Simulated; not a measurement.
# Al2H2SF−: geometry optimisation

The task: find the minimum of Al2H2SF− nearest to the start.

Program: an electronic-structure code. Level of theory: RKS wB97X-V/def2-SVPD. These are calculated values, not measurements.

## 1. The system as given

6 atoms, charge -1, spin multiplicity 1.

Atoms are counted from 1 here; the program's logs count them from 0.

Bond lengths: F1–Al2 1.745 Å, Al2–Al3 2.591 Å, Al2–S4 2.105 Å, Al3–H5 1.628 Å, Al3–H6 1.638 Å. Angles: F1–Al2–Al3 108.9°, F1–Al2–S4 128.2°, Al3–Al2–S4 123.0°, Al2–Al3–H5 123.4°, Al2–Al3–H6 128.3°, H5–Al3–H6 108.3°.

As a file:

```xyz
6
Al2FH2S
F    -1.42806   -1.63457    1.30570
Al   -0.79718   -1.04302   -0.20988
Al    0.74152    0.98825    0.25911
S    -1.15629   -1.78575   -2.14646
H     1.51200    1.81694   -0.91164
H     1.12802    1.65814    1.70317
```

## 2. Relaxation

File input.yaml:

```yaml
crystal:
  periodic: [false, false, false]
  atoms:
    - { symbol: F, position_ang: [-1.428057, -1.634571, 1.305705] }
    - { symbol: Al, position_ang: [-0.79718, -1.043021, -0.209883] }
    - { symbol: Al, position_ang: [0.741518, 0.988249, 0.25911] }
    - { symbol: S, position_ang: [-1.15629, -1.785747, -2.146461] }
    - { symbol: H, position_ang: [1.512, 1.816936, -0.911636] }
    - { symbol: H, position_ang: [1.128019, 1.658144, 1.703165] }
total_charge: -1
basis:
  gaussian: { orbitals: def2-SVPD }
hamiltonian:
  xc: { name: wB97X-V }
output:
  forces: true
relax:
  f_tol: 0.003
  max_steps: 120
```

Run with:

```sh
> dft run input.yaml --threads 1 --pin off --max-ram 2560MiB --backend cpu --events-out ev --progress --plain --runs-dir out
```

Output (excerpt; [...] marks lines left out):

```text
Warning: RAYON_NUM_THREADS=1 ignored (pool sized by the plan → 1); use --threads N
[...]
Functional definition: wB97X-V
[...]
      + integral(e_c_pw_opposite_spin*poly(b97_u_opposite, cos0, cos1)) + vv10(b, c)
1106 factors; integrals over basis functions are off by at most 3.8e-4 eV
429 factors; integrals over basis functions are off by at most 1.2e-6 eV
[...]
mean field -26769.27212465 eV, -983.7526057166 hartree, gradient 4.5e-5 eV, S^2 0.000000; 0 other end points of the search recorded, 0 dependent functions left out
[...]
reference -26769.27212208 eV, -983.7526056220 hartree; 27, 27 occupied and 87, 87 virtual orbitals, 1106 factors
relax step   1: F+E_penalty+E_count = -26769.27212465 eV  Δ(F+E_penalty+E_count) = +0.000e0 eV  max|allowed force component| = 5.298e-1 eV/Å  Δτ_max = 0.0000 Å  (28 SCF iters, accepted)
[...]
relax step   6: F+E_penalty+E_count = -26769.29076366 eV  Δ(F+E_penalty+E_count) = -1.423e-4 eV  max|allowed force component| = 3.846e-3 eV/Å  Δτ_max = 0.0197 Å  (32 SCF iters, accepted)
[...]
relax step  11: F+E_penalty+E_count = -26769.29719772 eV  Δ(F+E_penalty+E_count) = -2.900e-3 eV  max|allowed force component| = 1.733e-1 eV/Å  Δτ_max = 0.0975 Å  (35 SCF iters, accepted)
[...]
relax step  16: F+E_penalty+E_count = -26769.34636288 eV  Δ(F+E_penalty+E_count) = -6.867e-3 eV  max|allowed force component| = 1.243e-1 eV/Å  Δτ_max = 0.1996 Å  (34 SCF iters, accepted)
[...]
relax step  21: F+E_penalty+E_count = -26769.35361897 eV  Δ(F+E_penalty+E_count) = -2.029e-4 eV  max|allowed force component| = 4.583e-3 eV/Å  Δτ_max = 0.0159 Å  (31 SCF iters, accepted)
[...]
relax step  22: F+E_penalty+E_count = -26769.35365263 eV  Δ(F+E_penalty+E_count) = -3.366e-5 eV  max|allowed force component| = 2.438e-3 eV/Å  Δτ_max = 0.0138 Å  (31 SCF iters, accepted)
[...]
relax step  23: F+E_penalty+E_count = -26769.35365599 eV  Δ(F+E_penalty+E_count) = -3.362e-6 eV  max|allowed force component| = 1.134e-3 eV/Å  Δτ_max = 0.0043 Å  (27 SCF iters, accepted)
1106 factors; integrals over basis functions are off by at most 3.9e-4 eV
429 factors; integrals over basis functions are off by at most 8.3e-7 eV
[...]
mean field -26769.35365599 eV, -983.7556019381 hartree, gradient 1.0e-5 eV, S^2 0.000000; 1 other end points of the search recorded, 0 dependent functions left out
[...]
reference -26769.35365339 eV, -983.7556018425 hartree; 27, 27 occupied and 87, 87 virtual orbitals, 1106 factors
Total energy: -26769.35365339 eV, -983.7556018425 hartree
Atom 0 at    -2.179745    -0.996134     0.929203 Å, force    -0.000021     0.000158    -0.000215 eV/Å
Atom 1 at    -0.861492    -0.987324    -0.187033 Å, force     0.000905    -0.000398    -0.000261 eV/Å
Atom 2 at     0.750038     0.963992     0.259864 Å, force    -0.000078     0.000346     0.001134 eV/Å
Atom 3 at    -0.465286    -2.300407    -1.749596 Å, force    -0.000731    -0.000560    -0.000133 eV/Å
Atom 4 at     0.683901     2.420134    -0.441898 Å, force     0.000353     0.000184     0.000084 eV/Å
Atom 5 at     2.072594     0.899729     1.189460 Å, force    -0.000428     0.000270    -0.000608 eV/Å
Dipole moment:     0.012181     0.609866     0.558281 e Å
```

Run time: 6 min. Hardware: 1 thread of Arm Neoverse V1, shared host; peak memory 0.36 GiB.

Step by step: (the energy doesn't fall at every step)

```csv
step,energy from step 1 (eV),largest force component (eV/Å)
1,0.0000,0.5298
2,-0.0147,0.2020
3,-0.0163,0.1636
4,-0.0180,0.0644
5,-0.0185,0.0098
6,-0.0186,0.0038
7,-0.0190,0.0815
8,-0.0197,0.1125
9,-0.0178,0.3173
10,-0.0222,0.1471
11,-0.0251,0.1733
12,-0.0316,0.2194
13,-0.0363,0.3058
14,-0.0460,0.2467
15,-0.0674,0.0318
16,-0.0742,0.1243
17,-0.0716,0.2300
18,-0.0796,0.0149
19,-0.0810,0.0505
20,-0.0813,0.0313
21,-0.0815,0.0046
22,-0.0815,0.0024
23,-0.0815,0.0011
```

Bond lengths before and after, largest changes first:

```csv
bond,before (Å),after (Å),change (Å)
Al2–S4,2.105,2.079,-0.026
Al2–Al3,2.591,2.570,-0.021
Al3–H6,1.638,1.618,-0.020
F1–Al2,1.745,1.727,-0.018
Al3–H5,1.628,1.618,-0.010
```

## 3. Outcome

| quantity | value |
| --- | --- |
| energy gained | 0.0815 eV |
| root mean square move | 0.912 Å |

**Reading.** Bond lengths: F1–Al2 1.727 Å, Al2–Al3 2.570 Å, Al2–S4 2.079 Å, Al3–H5 1.618 Å, Al3–H6 1.618 Å. Angles: F1–Al2–Al3 111.7°, F1–Al2–S4 128.9°, Al3–Al2–S4 119.4°, Al2–Al3–H5 125.6°, Al2–Al3–H6 125.6°, H5–Al3–H6 108.6°. No frequencies were computed here.
